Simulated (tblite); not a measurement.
# B2H3O2F (SMILES OBB(O)F): GFN2-xTB

What is the energy change on altering one bond length of B2H3O2F at GFN2-xTB? 

The results are computed with tblite 0.8.0.

16 further runs of the same task are left out: 16 set aside as unsound or not needed.

## (1) Starting point

B2H3O2F: 8 atoms, total charge 0, spin state singlet. SMILES: `OBB(O)F`. Geometry: relaxed at GFN2-xTB. This is one conformer, not always the lowest.

Bond lengths: O1–B2 1.333 Å, B2–B3 1.712 Å, B3–O4 1.343 Å, B3–F5 1.351 Å, O1–H6 0.960 Å, B2–H7 1.182 Å, O4–H8 0.954 Å. Angles: O1–B2–B3 122.1°, B2–B3–O4 130.0°, B2–B3–F5 118.2°, O4–B3–F5 111.8°, O1–B2–H7 113.1°, B3–B2–H7 124.8°, B2–O1–H6 116.9°, B3–O4–H8 117.9°.

## (2) Energy and forces at GFN2-xTB

The input, calc.py:

```python
import json
import numpy as np
from tblite.interface import Calculator

symbols = ["O", "B", "B", "O", "F", "H", "H", "H"]
numbers = np.array([8, 5, 5, 8, 9, 1, 1, 1])
positions = np.array([
    [-0.524910, 1.869200, 0.121510],
    [-0.047770, 0.707100, 0.567530],
    [0.082770, -0.669990, -0.441140],
    [0.513600, -1.909740, -0.157260],
    [-0.300360, -0.554060, -1.731620],
    [-0.788450, 1.905550, -0.801030],
    [0.258280, 0.739830, 1.708570],
    [0.806840, -2.087880, 0.733440],
]) / 0.52917721  # angstrom to bohr

calc = Calculator("GFN2-xTB", numbers, positions, charge=0, uhf=0)
calc.set("verbosity", 0)
calc.set("accuracy", 0.1)
calc.add("spin-polarization", 1.0)
result = calc.singlepoint()

print(f"total energy: {result.get('energy') * 27.211386:.8f} eV")
eps = np.atleast_2d(result.get("orbital-energies")) * 27.211386
occ = np.atleast_2d(result.get("orbital-occupations"))
filled = occ.sum(axis=0) if eps.shape[0] == 1 else occ[0]
homo = np.nonzero(filled > 0.5)[0].max()
print("  MO   occupation   energy/eV")
for i in range(max(0, homo - 4), min(eps.shape[1], homo + 5)):
    print(f"{i + 1:4d} {filled[i]:10.4f} {eps[0, i]:12.4f}")
mu = result.get("dipole") * 2.541746
print(f"dipole: {np.linalg.norm(mu):.4f} D, components " + " ".join(f"{c:.4f}" for c in mu))
q = result.get("charges")
g = result.get("gradient")
print("atom     charge      dE/dx        dE/dy        dE/dz   (Eh/bohr)")
for i, s in enumerate(symbols):
    print(f"{s:<2}{i + 1:<3} {q[i]:9.4f} {g[i, 0]:12.7f} {g[i, 1]:12.7f} {g[i, 2]:12.7f}")
print(f"gradient norm {np.linalg.norm(g):.6f} Eh/bohr")
out = {k: np.asarray(result.get(k)).tolist() for k in ("energy", "gradient", "charges", "dipole", "orbital-energies", "orbital-occupations")}
out.update(symbols=symbols, positions=(positions * 0.529177210903).tolist())
json.dump(out, open("results.json", "w"))
```

Command:

```sh
$ python calc.py
```

Output:

```text
total energy: -461.77599617 eV
  MO   occupation   energy/eV
  10     1.0000     -13.5363
  11     1.0000     -13.1308
  12     1.0000     -12.9431
  13     1.0000     -12.5782
  14     1.0000     -10.4059
  15     0.0000      -6.9704
  16     0.0000      -3.4413
  17     0.0000       2.7660
  18     0.0000       3.0026
dipole: 1.2862 D, components 0.3327 0.0124 1.2423
atom     charge      dE/dx        dE/dy        dE/dz   (Eh/bohr)
O 1     -0.4026   -0.0002965    0.0000789   -0.0001530
B 2      0.2410    0.0001496   -0.0001035    0.0000182
B 3      0.3886    0.0001200    0.0000879    0.0000984
O 4     -0.4317   -0.0000146   -0.0001393    0.0002476
F 5     -0.3111   -0.0001165    0.0000439   -0.0002305
H 6      0.3074    0.0001340    0.0000411    0.0000695
H 7     -0.0986    0.0000311   -0.0000184    0.0000876
H 8      0.3071   -0.0000069    0.0000093   -0.0001377
gradient norm 0.000620 Eh/bohr
```

Run time: 0.14 s. Hardware: 1 thread of Intel Xeon at 2.70GHz, shared host.

## (3) The distorted shape at the same level

The input, run.py:

```python
import json
import numpy as np
from ase import Atoms
from ase.units import Bohr
from tblite.ase import TBLite
from ase.units import Debye

system = Atoms(["O", "B", "B", "O", "F", "H", "H", "H"], positions=Bohr * np.array([
    [-1.281093, 3.501353, -0.848438],
    [-0.379429, 1.305302, -0.005582],
    [-0.132744, -1.297021, -1.911692],
    [0.681407, -3.639809, -1.375237],
    [-0.856755, -1.077945, -4.350346],
    [-1.779111, 3.570044, -2.591786],
    [0.488078, 1.398076, 3.228729],
    [1.235550, -3.976445, 0.307942],
]))
start = system.get_positions()

system.calc = TBLite(
    method="GFN2-xTB",
    multiplicity=1,
    accuracy=0.1,
    spin_polarization=1.0,
    verbosity=0,
)
print(f"Potential energy: {system.get_potential_energy():.6f} eV")
print(f"Dipole: {np.linalg.norm(system.get_dipole_moment()) / Debye:.4f} D")
for a, q in zip(system, system.get_charges()):
    print(f"{a.symbol}{a.index + 1} {q:+.4f}")
print("Forces (eV/angstrom):")
for a, F in zip(system, system.get_forces()):
    print(f"{a.symbol:<2} {F[0]:11.6f} {F[1]:11.6f} {F[2]:11.6f}")
json.dump(dict(energy=system.get_potential_energy(), forces=system.get_forces().tolist(), dipole=system.get_dipole_moment().tolist(), charges=system.get_charges().tolist(),
               symbols=system.get_chemical_symbols(), start=start.tolist(), final=system.positions.tolist()), open("results.json", "w"))
```

Command:

```sh
$ python run.py
```

Output:

```text
Potential energy: -460.305933 eV
Dipole: 0.1103 D
O1 -0.3808
B2 +0.2663
B3 +0.3976
O4 -0.4221
F5 -0.3008
H6 +0.3219
H7 -0.1979
H8 +0.3158
Forces (eV/angstrom):
O     0.393635   -0.757016    0.554173
B     0.347170    0.818578    2.168402
B     0.153070   -0.312860    0.249007
O    -0.064131    0.182218   -0.065972
F     0.022467    0.134971    0.219021
H    -0.012081    0.039587    0.017247
H    -0.845698   -0.114985   -3.177921
H     0.005568    0.009506    0.036044
```

Run time: 0.29 s. Hardware: 1 thread of Intel Xeon at 2.70GHz, shared host.

## (4) Results

At GFN2-xTB:

| quantity | value |
| --- | --- |
| first shape: total energy | -16.96996 Eh |
| first shape: dipole moment | 1.29 D |
| first shape: HOMO energy | -10.41 eV |
| first shape: LUMO energy | -6.97 eV |
| first shape: HOMO–LUMO gap | 3.44 eV |
| first shape: largest force on an atom | 0.018 eV/Å |
| distorted shape: total energy | -16.91593 Eh |
| distorted shape: dipole moment | 0.11 D |
| distorted shape: largest force on an atom | 3.291 eV/Å |
| energy change with the B2–H7 bond stretched from 1.182 to 1.773 Å | 1.470 eV |

With the B2–H7 bond stretched from 1.182 to 1.773 Å the energy rises by 1.47 eV (142 kJ/mol). Mulliken charges (first shape) run from -0.43 on O4 to +0.39 on B3. Mulliken charges (distorted shape) run from -0.42 on O4 to +0.40 on B3.
